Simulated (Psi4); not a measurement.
# UB2PLYP/cc-pVDZ (density fitting, density fitting for correlation, sweep point 1) run of SiCl3O (SMILES [O][Si](Cl)(Cl)Cl)

Aim: the vertical doublet–quartet gap of SiCl3O at UB2PLYP/cc-pVDZ (density fitting, density fitting for correlation, sweep point 1), from 2 runs. Input form: a Python script.

The results are computed with Psi4 1.11.

2 further runs of the same task are left out: 2 that didn't finish. Runs told in other sessions of the task aren't counted.

## (1) Starting point

The species is SiCl3O (5 atoms), meant as a doublet with charge 0. As SMILES, `[O][Si](Cl)(Cl)Cl`. The shape is that of a PBE0-D4/def2-TZVP optimisation.

Bond lengths: O1–Si2 1.645 Å, Si2–Cl3 2.018 Å, Si2–Cl4 2.020 Å, Si2–Cl5 2.018 Å. Angles: O1–Si2–Cl3 111.8°, O1–Si2–Cl4 100.7°, O1–Si2–Cl5 111.8°, Cl3–Si2–Cl4 111.9°, Cl3–Si2–Cl5 108.6°, Cl4–Si2–Cl5 111.9°.

## (2) The energy at UB2PLYP/cc-pVDZ (density fitting, density fitting for correlation, sweep point 1)

File cl3osi.py:

```python
import psi4

psi4.set_memory(1600000000)
psi4.set_num_threads(1)
psi4.core.set_output_file('cl3osi.out', False)

geom = psi4.geometry("""
0 2
O      1.54012679    -2.02351873     1.96399236
Si     0.07294343    -0.03552685     0.07747877
Cl    -2.90356419     1.61684967     1.79618468
Cl    -1.02574334    -2.39144841    -2.71874898
Cl     2.41053464     2.69456048    -1.19733047
units au
symmetry c1
""")

psi4.set_options({
    'basis': 'cc-pVDZ',
    'reference': 'uks',
    'puream': True,
    'scf_type': 'df',
    'dft_radial_points': 99,
    'dft_spherical_points': 590,
    'num_frozen_docc': 21,
    'maxiter': 100,
})

E = psi4.energy("b2plyp")
print(f'b2plyp energy: {E:.10f} Eh')
```

Started as:

```
python cl3osi.py
```

cl3osi.out (excerpt; [...] marks lines left out):

```text
[...]
  Running in c1 symmetry.
[...]
  Nuclear repulsion =  433.997072803085757
[...]
  Multiplicity = 2
[...]
  Nalpha       = 37
  Nbeta        = 36
[...]
    Number of basis functions: 86
[...]
   @DF-UKS iter   1: -1744.17792920626403    1.79750e-01   8.88296e-03 DIIS/ADIIS
[...]
   @DF-UKS iter  13: -1744.60055691782782   -1.04258e-07   3.60194e-07 DIIS
[...]
   @S^2 Observed:                7.539580825E-01
[...]
    Orbital Energies [Eh]
    ---------------------
    Alpha Occupied:
       1A   -102.949225     2A   -102.946607     3A   -102.946576
       4A    -67.404664     5A    -19.833253     6A     -9.948683
       7A     -9.946228     8A     -9.946194     9A     -7.587174
      10A     -7.584411    11A     -7.584378    12A     -7.582391
      13A     -7.581617    14A     -7.579638    15A     -7.579604
      16A     -7.579272    17A     -7.579241    18A     -5.784089
      19A     -4.038813    20A     -4.038245    21A     -4.038111
      22A     -1.197095    23A     -1.004832    24A     -0.971358
      25A     -0.967433    26A     -0.632624    27A     -0.572657
      28A     -0.529925    29A     -0.529259    30A     -0.494711
      31A     -0.461156    32A     -0.436564    33A     -0.435064
      34A     -0.434076    35A     -0.411430    36A     -0.405404
[...]
  @DF-UKS Final Energy: -1744.60055691782782
   => Energetics <=
    Nuclear Repulsion Energy =            433.9970728030857572
    One-Electron Energy =               -3275.1501811522234675
    Two-Electron Energy =                1151.0936438127655492
    DFT Exchange-Correlation Energy =     -54.5410923814556483
    Empirical Dispersion Energy =           0.0000000000000000
    VV10 Nonlocal Energy =                  0.0000000000000000
    Total Energy =                      -1744.6005569178278165
  UHF NO Occupations:
  HONO-2 :   35  A 1.9994311
  HONO-1 :   36  A 1.9992048
[...]
 Multipole Moments:
 ------------------------------------------------------------------------------------
     Multipole            Electronic (a.u.)      Nuclear  (a.u.)        Total (a.u.)
 ------------------------------------------------------------------------------------
 L = 1.  Multiply by 2.5417464519 to convert [e a0] to [Debye]
 Dipole X            :         -0.5941035            0.4849472           -0.1091562
 Dipole Y            :          0.8152421           -0.6090961            0.2061460
 Dipole Z            :         -0.7607650            0.6408376           -0.1199274
 Magnitude           :                                                    0.2622858
[...]
```

The script printed:

```text
b2plyp energy: -1744.8069113026 Eh
```

Wall time 12 s (1 thread of AMD EPYC 9R45 (Zen 5), shared host); peak memory 0.86 GiB.

## (3) The quartet, same level

File calc.py:

```python
import psi4

psi4.set_memory(1600000000)
psi4.set_num_threads(1)
psi4.core.set_output_file('cl3osi.out', False)

mol = psi4.geometry("""
0 4
O      1.54012679    -2.02351873     1.96399236
Si     0.07294343    -0.03552685     0.07747877
Cl    -2.90356419     1.61684967     1.79618468
Cl    -1.02574334    -2.39144841    -2.71874898
Cl     2.41053464     2.69456048    -1.19733047
units bohr
symmetry c1
""")

psi4.set_options({
    'basis': 'cc-pVDZ',
    'reference': 'uks',
    'puream': True,
    'scf_type': 'df',
    'dft_radial_points': 99,
    'dft_spherical_points': 590,
    'num_frozen_docc': 21,
    'maxiter': 100,
})

e_tot = psi4.energy("b2plyp", molecule=mol)
print('E =', round(e_tot, 9))
for k, v in sorted(psi4.core.scalar_variables().items()):
    print(f'{k:45s} {v:18.10f}')
```

Started as:

```
python calc.py
```

cl3osi.out (excerpt; [...] marks lines left out):

```text
[...]
  Running in c1 symmetry.
[...]
  Nuclear repulsion =  433.997072803085757
[...]
  Multiplicity = 4
[...]
  Nalpha       = 38
  Nbeta        = 35
[...]
    Number of basis functions: 86
[...]
   @DF-UKS iter   1: -1743.91572826908873    4.41951e-01   8.69015e-03 DIIS/ADIIS
[...]
   @DF-UKS iter  23: -1744.29548646891067   -5.76174e-08   6.70920e-07 DIIS
[...]
   @S^2 Observed:                3.775977239E+00
[...]
  @DF-UKS Final Energy: -1744.29548646891067
   => Energetics <=
    Nuclear Repulsion Energy =            433.9970728030857572
    One-Electron Energy =               -3275.4834352576094716
    Two-Electron Energy =                1151.7291505016967221
    DFT Exchange-Correlation Energy =     -54.5382745160836890
    Empirical Dispersion Energy =           0.0000000000000000
    VV10 Nonlocal Energy =                  0.0000000000000000
    Total Energy =                      -1744.2954864689106671
  UHF NO Occupations:
  HONO-2 :   36  A 1.0000000
  HONO-1 :   37  A 1.0000000
[...]
 Multipole Moments:
 ------------------------------------------------------------------------------------
     Multipole            Electronic (a.u.)      Nuclear  (a.u.)        Total (a.u.)
 ------------------------------------------------------------------------------------
 L = 1.  Multiply by 2.5417464519 to convert [e a0] to [Debye]
 Dipole X            :         -0.1719379            0.4849472            0.3130093
 Dipole Y            :          0.0039500           -0.6090961           -0.6051460
 Dipole Z            :         -0.3046368            0.6408376            0.3362008
 Magnitude           :                                                    0.7597418
[...]
```

On the terminal:

```text
E = -1744.514709322
B2PLYP DOUBLE-HYBRID CORRECTION ENERGY             -0.2192228530
B2PLYP TOTAL ENERGY                             -1744.5147093219
CURRENT ENERGY                                  -1744.5147093219
CURRENT REFERENCE ENERGY                        -1744.2954864689
DD SOLVATION ENERGY                                 0.0000000000
DFT FUNCTIONAL TOTAL ENERGY                     -1744.2954864689
DFT TOTAL ENERGY                                -1744.5147093219
DFT VV10 ENERGY                                     0.0000000000
DFT XC ENERGY                                     -54.5382745161
DOUBLE-HYBRID CORRECTION ENERGY                    -0.2192228530
GRID ELECTRONS ALPHA                               38.0000001837
GRID ELECTRONS BETA                                35.0000000851
GRID ELECTRONS TOTAL                               73.0000002688
NUCLEAR REPULSION ENERGY                          433.9970728031
ONE-ELECTRON ENERGY                             -3275.4834352576
PCM POLARIZATION ENERGY                             0.0000000000
PE ENERGY                                           0.0000000000
SCF ITERATION ENERGY                            -1744.2954864689
SCF ITERATIONS                                     23.0000000000
SCF TOTAL ENERGY                                -1744.2954864689
TWO-ELECTRON ENERGY                              1151.7291505017
XC GRID RADIAL POINTS                              99.0000000000
XC GRID SPHERICAL POINTS                          590.0000000000
XC GRID TOTAL POINTS                           271244.0000000000
```

It took 19 s on 1 thread of AMD EPYC 9R45 (Zen 5), shared host; peak memory 0.86 GiB.

## (4) Results

Level: UB2PLYP/cc-pVDZ (density fitting, density fitting for correlation, sweep point 1), 21 core orbitals frozen.

| quantity | value |
| --- | --- |
| doublet: total energy | -1744.80691 Eh |
| doublet: HOMO energy (SCF part's orbitals) (highest over α and β) | -10.80 eV |
| doublet: LUMO energy (SCF part's orbitals) (lowest over α and β) | -3.20 eV |
| doublet: ⟨S²⟩ | 0.754 |
| quartet: total energy | -1744.51471 Eh |
| quartet: HOMO energy (SCF part's orbitals) (highest over α and β) | -2.51 eV |
| quartet: ⟨S²⟩ | 3.776 |
| vertical energy of the quartet above the doublet | 7.951 eV |

In words: At this shape the quartet lies 7.95 eV (183 kcal/mol) above the doublet.
